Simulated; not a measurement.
**BFH5NSn: rigid scan of one bond length in Python**

Wanted for BFH5NSn: a rigid scan of one bond length. SMILES: B[NH][SnH2][F].

All numbers are computed with the Python package of the program. Level of theory: B3LYP+D3(BJ)/def2-SVP.

### Step 1. Starting point

Bond lengths: B1–N2 1.458 Å, N2–Sn3 2.074 Å, Sn3–F4 1.989 Å, B1–H5 1.216 Å, B1–H6 1.237 Å, N2–H7 1.041 Å, Sn3–H8 1.680 Å, Sn3–H9 1.706 Å. Angles: B1–N2–Sn3 106.5°, B1–N2–H7 108.7°, Sn3–N2–H7 107.9°, N2–B1–H5 123.3°, N2–B1–H6 122.4°, H5–B1–H6 114.4°, N2–Sn3–F4 106.7°, N2–Sn3–H8 109.4°, N2–Sn3–H9 108.1°, F4–Sn3–H8 112.3°, F4–Sn3–H9 108.3°, H8–Sn3–H9 111.7°.

No structure file is read: the coordinates are typed or built in the script.

### Step 2. The script

The input, bfh5nsn_scan.py:

```python
import warnings

import dft
import numpy as np

BASIS = "def2-SVP"
FUNCTIONAL = "B3LYP"
VDW = "d3bj"

GEOMETRY = """
B    -0.00370    1.56560    0.11700
N     0.70050    0.40560    0.64920
Sn   -0.02560   -1.24590   -0.37360
F     0.95880   -2.82880    0.32160
H     0.09350    1.93260   -1.03830
H    -0.76010    2.25680    0.81010
H     0.45110    0.29480    1.65370
H    -1.68360   -1.36860   -0.13170
H     0.35760   -1.05860   -2.02500
"""

warnings.simplefilter("ignore", dft.DeckWarning)

mol = dft.Crystal.molecule()
for line in GEOMETRY.strip().splitlines():
    symbol, *xyz = line.split()
    mol = mol.atom(symbol, [float(v) for v in xyz])

symbols = [site.symbol for site in mol.cartesian_sites]
start = np.array([site.position_ang for site in mol.cartesian_sites])
axis = (start[8] - start[2]) / np.linalg.norm(start[8] - start[2])
moving = [8]
lengths, energies = [1.45, 1.57, 1.71, 1.88, 2.13, 2.56, 3.07, 3.75], []
for length in lengths:
    xyz = start.copy()
    xyz[moving] += (length - np.linalg.norm(start[8] - start[2])) * axis
    point = dft.Crystal.molecule()
    for symbol, place in zip(symbols, xyz):
        point = point.atom(symbol, place.tolist())
    model = point.calculation().basis(gaussian=BASIS).functional(FUNCTIONAL, dispersion=VDW)
    report = model.run(threads=1, backend="cpu").report
    energies.append(report["free_energy_ev"])
    print(f"r = {length:6.3f} A  E = {energies[-1]:.5f} eV  <S^2> = {abs(report['mean_field']['state']['spin_squared']):.3f}")

print("energy above the lowest point (eV):", [round(e - min(energies), 3) for e in energies])
```

### Step 3. The input behind the calls

The package turns the script's settings into the engine's input (first run):

```yaml
crystal:
  periodic: [false, false, false]
  atoms:
    - { symbol: B, position_ang: [-0.0037, 1.5656, 0.117] }
    - { symbol: "N", position_ang: [0.7005, 0.4056, 0.6492] }
    - { symbol: Sn, position_ang: [-0.0256, -1.2459, -0.3736] }
    - { symbol: F, position_ang: [0.9588, -2.8288, 0.3216] }
    - { symbol: H, position_ang: [0.0935, 1.9326, -1.0383] }
    - { symbol: H, position_ang: [-0.7601, 2.2568, 0.8101] }
    - { symbol: H, position_ang: [0.4511, 0.2948, 1.6537] }
    - { symbol: H, position_ang: [-1.6836, -1.3686, -0.1317] }
    - { symbol: H, position_ang: [0.3001753697433452, -1.0866679364485163, -1.7775286158511487] }
basis:
  gaussian:
    orbitals: def2-SVP
hamiltonian:
  xc: b3lyp
  dispersion: d3bj
```

### Step 4. The run

Launch:

```
$ python bfh5nsn_scan.py
```

Log:

```text
r =  1.450 A  E = -10794.35284 eV  <S^2> = 0.000
r =  1.570 A  E = -10794.86808 eV  <S^2> = 0.000
r =  1.710 A  E = -10795.03357 eV  <S^2> = 0.000
r =  1.880 A  E = -10794.87074 eV  <S^2> = 0.000
r =  2.130 A  E = -10794.30304 eV  <S^2> = 0.000
r =  2.560 A  E = -10793.12913 eV  <S^2> = 0.000
r =  3.070 A  E = -10791.94810 eV  <S^2> = 0.000
r =  3.750 A  E = -10790.92884 eV  <S^2> = 0.000
energy above the lowest point (eV): [0.681, 0.165, 0.0, 0.163, 0.731, 1.904, 3.085, 4.105]
```

Run time: 21 s. Hardware: 1 thread of Arm Neoverse V2, shared host; peak memory 0.26 GiB.

### Step 5. What changed from run to run

The engine's inputs for some of the other runs:

Run 2, against run 1:

```diff
@@ -12 +12 @@
-    - { symbol: H, position_ang: [0.3001753697433452, -1.0866679364485163, -1.7775286158511487] }
+    - { symbol: H, position_ang: [0.32713608999796684, -1.0734901104994279, -1.8937158116457267] }
```

Run 5, against run 1:

```diff
@@ -12 +12 @@
-    - { symbol: H, position_ang: [0.3001753697433452, -1.0866679364485163, -1.7775286158511487] }
+    - { symbol: H, position_ang: [0.45295278451953463, -1.0119935894036824, -2.4359227253537563] }
```

Run 7, against run 1:

```diff
@@ -12 +12 @@
-    - { symbol: H, position_ang: [0.3001753697433452, -1.0866679364485163, -1.7775286158511487] }
+    - { symbol: H, position_ang: [0.6641450931807377, -0.9087672861358241, -3.3460557590779496] }
```

### Step 6. Run by run

One row for each of the 8 runs:

```csv
run,distance (Å),energy from run 3 (eV),SCF cycles,CPU time (s)
1,1.45,0.6807,18,2.6
2,1.57,0.1655,17,2.5
3,1.71,0.0000,18,2.6
4,1.88,0.1628,18,2.6
5,2.13,0.7305,18,2.5
6,2.56,1.9044,18,2.5
7,3.07,3.0855,20,2.6
8,3.75,4.1047,17,2.9
```

### Step 7. Outcome

```
                  quantity     value
             runs compared         8
           range of energy  4.105 eV
lowest point, distance (Å)      1.71
```

What this shows: The lowest point, at 1.71, lies inside the range. The ends stand 0.681 and 4.1 eV above it. The distance scanned is the script's pair 2, 8. Reading the output:
- The rest of the molecule is held rigid at a force-field or estimated start geometry, and the basis set is modest; single-reference methods fail as a bond breaks.
- def2 sets replace the cores of elements past krypton by effective core potentials.
- b3lyp holds the VWN-RPA fit, as in Gaussian; the form of ORCA and Turbomole is b3lyp5.
- The orbitals are restricted, so S² is zero by construction.
